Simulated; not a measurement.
# Ta2Mo: one candidate of a structure search, part 2 of 2

Aim: relax a trial structure of Ta2Mo and see where it ends.

DFT PBE, scalar-relativistic, plane waves, PAW.

### Step 4. Spin check on a coarse mesh

input.yaml

```yaml
crystal:
  lattice:
    - [4.3942963647, 0.0, 0.0]
    - [0.0, 4.3942963647, 0.0]
    - [0.0, 0.0, 3.1525189804]
  atoms:
    - { symbol: Ta, position: [0.0, 0.5, 0.5] }
    - { symbol: Ta, position: [0.5, 0.0, 0.5] }
    - { symbol: Mo, position: [0.0, 0.0, 0.0], spin: 1.0 }
basis:
  ecutwfc: 420
kpoints:
  mp_grid: { grid: [4, 4, 6] }
hamiltonian:
  xc: pbe
scf:
  occupations: { method: gaussian, width: 0.1 }
  lower_state_search: "off"
output:
  forces: true
  stress: true
  eigenvalues: true
  populations: true
magnetization:
  spin_polarized: true
```

Command:

```console
> dft run input.yaml --threads 1 --pin off --max-ram 2560MiB --backend cpu --events-out ev --progress --plain --runs-dir out
```

Log, shortened:

```text
[...]
SCF converged after 16 iterations
Magnetization: -0.0000 μB (20.0000 up, 20.0000 down)
Absolute magnetization: 0.0000 μB (∫|ρ↑−ρ↓|, with the PAW one-centre terms)
Spin contamination: 0.0000 ħ² per cell (⟨S²⟩ above its minimum at these occupations)
Per-site moments (μB) at R_I (Å): [(-7.698588598273862e-6, 1.115433417159438), (-7.698588598237578e-6, 1.115433417159438), (4.018274862066046e-6, 1.115433417159438)]
Free energy (F): -24818.511762 eV
[...]
E sigma→0 (E₀):  -24818.502958 eV
Entropy (-TS):   -0.017607 eV (-5.869 meV/atom)
Fermi energy:    16.039607 eV
[...]
--- Forces (eV/Å), atoms counted from 1 ---
  atom   1  Ta     0.00000000     0.00000000     0.00000000
  atom   2  Ta     0.00000000     0.00000000     0.00000000
  atom   3  Mo    -0.00000000    -0.00000000     0.00000000
[...]
--- Stress (GPa, compression-positive) ---
       -0.005277       0.000000       0.000000
        0.000000      -0.005277       0.000000
        0.000000       0.000000       0.055422
  P = ⅓ Tr σ = 0.0150 GPa (0.150 kbar)
--- Band table (eV; the first three rows and the last of 48) ---
  k-point 0 ↑: bands = ["-51.7412", "-51.7041", "-44.0952", "-18.9908", "-18.9908", "-18.5325", "-18.2667", "-18.2667", "-18.0092", "-17.6751", "-17.4974", "-17.4974", "8.9503", "11.1997", "12.0506", "12.4986", "13.8460", "14.1027", "14.1027", "18.0404", "18.7168", "18.7168", "19.1742", [...]
--- Löwdin populations: 3 sites ---
  site symbol       q [e]    m [muB]
     0     Ta     12.7612    -0.0000
     1     Ta     12.7612    -0.0000
     2     Mo     14.2897     0.0000
  spilling = 0.004697 (of n_electrons = 40.000000)
```

It took 4.5 s on 1 thread of Intel Xeon 6975P-C (Granite Rapids), shared host; peak memory 0.41 GiB.

Per atom:

| atom | Löwdin electrons |
| --- | --- |
| Ta1 | 12.76 |
| Ta2 | 12.76 |
| Mo3 | 14.29 |

The Löwdin counts miss 0.19 of the 40 electrons, which the atomic orbitals do not span, so they are no charges.

The same cell is solved with trial moments on Mo. The largest site moment that stays is 0.00 μB and the cell's total 0.00 μB. The workflow keeps spin only above 0.25 μB on a site, so the next run goes without spin.

### Step 5. Final relaxation

The end of the coarse run is made exact in the group found at a tolerance of 0.06 Å and reduced to its primitive cell.

input.yaml

```yaml
crystal:
  lattice:
    - [4.3942963647, 0.0, 0.0]
    - [0.0, 4.3942963647, 0.0]
    - [0.0, 0.0, 3.1525189804]
  atoms:
    - { symbol: Ta, position: [0.0, 0.5, 0.5] }
    - { symbol: Ta, position: [0.5, 0.0, 0.5] }
    - { symbol: Mo, position: [0.0, 0.0, 0.0] }
basis:
  ecutwfc: 420
kpoints:
  mp_grid: { grid: [10, 10, 14] }
hamiltonian:
  xc: pbe
scf:
  occupations: { method: gaussian, width: 0.1 }
output:
  forces: true
  stress: true
  eigenvalues: true
relax:
  adjacent_minimum: "off"
  f_tol: 0.01
  max_steps: 80
  cell: { stress_tol: 0.05 }
```

Command:

```console
> dft run input.yaml --threads 1 --pin off --max-ram 2560MiB --backend cpu --events-out ev --progress --plain --runs-dir out
```

Log, shortened:

```text
Warning: RAYON_NUM_THREADS=1 ignored (pool sized by the plan → 1); use --threads N
[...]
Pseudopotentials: kind: paw
Pseudopotential: Ta, paw, valence charge 13, recommended cutoff 420 eV (normal), Ta.paw
Pseudopotential: Mo, paw, valence charge 14, recommended cutoff 420 eV (normal), Mo.paw
Functional definition: PBE
[...]
Crystal: 3 atoms, lattice volume = 60.875 Å³
Basis set: ecut = 420 eV, 1195 PW (Γ), exchange–correlation on 60×60×48 points (8 copies of the dense FFT grid, shifted against one another)
Bands: 24, of which v1, the nominal top of the filled ones, is band 20 counted from 1 (19 counted from 0)
Symmetry: 16 space group operations
Space group: P4/mmm (ITA 123), of the structure as read, at distance tolerance 3.9e-5 Å
k-points: 168 of 1400
[...]
SCF iter   1: F=—  HF=-24818.511327 eV  |F-HF|=—  |Δ(HF+E_count)|=         —  Δρ=7.45e-3  dr2=5.82e-2  ethr=1.77e-3  ⟨swp⟩=4.7  Hψ=17571  notcnv=0
[...]
--- Forces (eV/Å), atoms counted from 1 ---
  atom   1  Ta     0.00000000    -0.00000000     0.00000000
  atom   2  Ta     0.00000000    -0.00000000     0.00000000
  atom   3  Mo     0.00000000     0.00000000     0.00000000
[...]
--- Stress (GPa, compression-positive) ---
       -0.045819       0.000000       0.000000
        0.000000      -0.045819       0.000000
        0.000000       0.000000      -0.011367
  P = ⅓ Tr σ = -0.0343 GPa (-0.343 kbar)
--- Band table (eV; the first three rows and the last of 168) ---
[... band rows left out ...]
[...]
--- Relaxed structure (3 steps of the walk, 2 accepted, 1 SCFs on fresh bases) ---
  F+E_penalty+E_count = -24818.50111033 eV   max|allowed force component| = 1.315e-29 eV/Å   (the final SCF, on the basis selected at the relaxed cell)
  cell:  # Å, volume = 60.7732 Å³
    - [4.376998589555429, 0.0, 0.0]
    - [0.0, 4.376998589555429, 0.0]
    - [0.0, 0.0, 3.1721927725199115]
  atoms:
    - { symbol: Ta, position: [3.5667275736951465e-39, 0.5, 0.5] }
    - { symbol: Ta, position: [0.5, 2.6750456802713597e-39, 0.5] }
    - { symbol: Mo, position: [-7.133455147390294e-39, 0.0, 0.0] }
```

Run time: 33 s. Hardware: 1 thread of Intel Xeon 6975P-C (Granite Rapids), shared host; peak memory 0.56 GiB.

Step by step:

| step | energy from step 1 (eV/cell) | largest force component (eV/Å) | pressure (GPa) | volume (Å³) |
| --- | --- | --- | --- | --- |
| 1 | 0.0000 | 0.0000 | -0.19 | 60.87 |
| 2 | 0.0012 | 0.0000 | 0.27 | 60.62 |
| 3 | -0.0020 | 0.0000 | -0.03 | 60.77 |
| 4 | -0.0020 | 0.0000 | -0.03 | 60.77 |

Step 1 is the start. Step 4 repeats the geometry before it on a plane-wave basis chosen anew for that cell, so its energy need not be comparable with the rows above. Step 2 was tried and not accepted.

|  | before | after | change |
| --- | --- | --- | --- |
| a (Å) | 4.394 | 4.377 | -0.4 % |
| b (Å) | 4.394 | 4.377 | -0.4 % |
| c (Å) | 3.153 | 3.172 | +0.6 % |
| volume (Å³/atom) | 20.29 | 20.26 | -0.2 % |
| shortest distance (Å) | 2.704 | 2.703 | 0.0 % |
| space group (0.01 Å) | P4/mmm | P4/mmm | same |

Forces and stress were held to the start's 16 operations: a distortion of lower symmetry was not tested.

### Step 6. Results

The summary covers parts 1 to 2. Changes of volume or cell count from the first structure of part 1.

| quantity | value |
| --- | --- |
| symmetry at the end (tolerance 0.05 Å) | space group P4/mmm (No. 123) |
| conventional cell | a = 4.377 Å, b = 4.377 Å, c = 3.172 Å, α = 90.00°, β = 90.00°, γ = 90.00° |
| volume | 20.26 Å³/atom |
| energy over the elements | +0.68 eV/atom |
| gap on the mesh | none (metal) |

The space group P4/mmm (No. 123) is kept, and the volume per atom grows by 28.5 % from the first guess. With a positive formation energy it can't be a ground state. No finished test with a distortion of lower symmetry is shown, so the end may be a saddle point. Spin-orbit coupling is left out for Ta. Other magnetic orders were not searched.
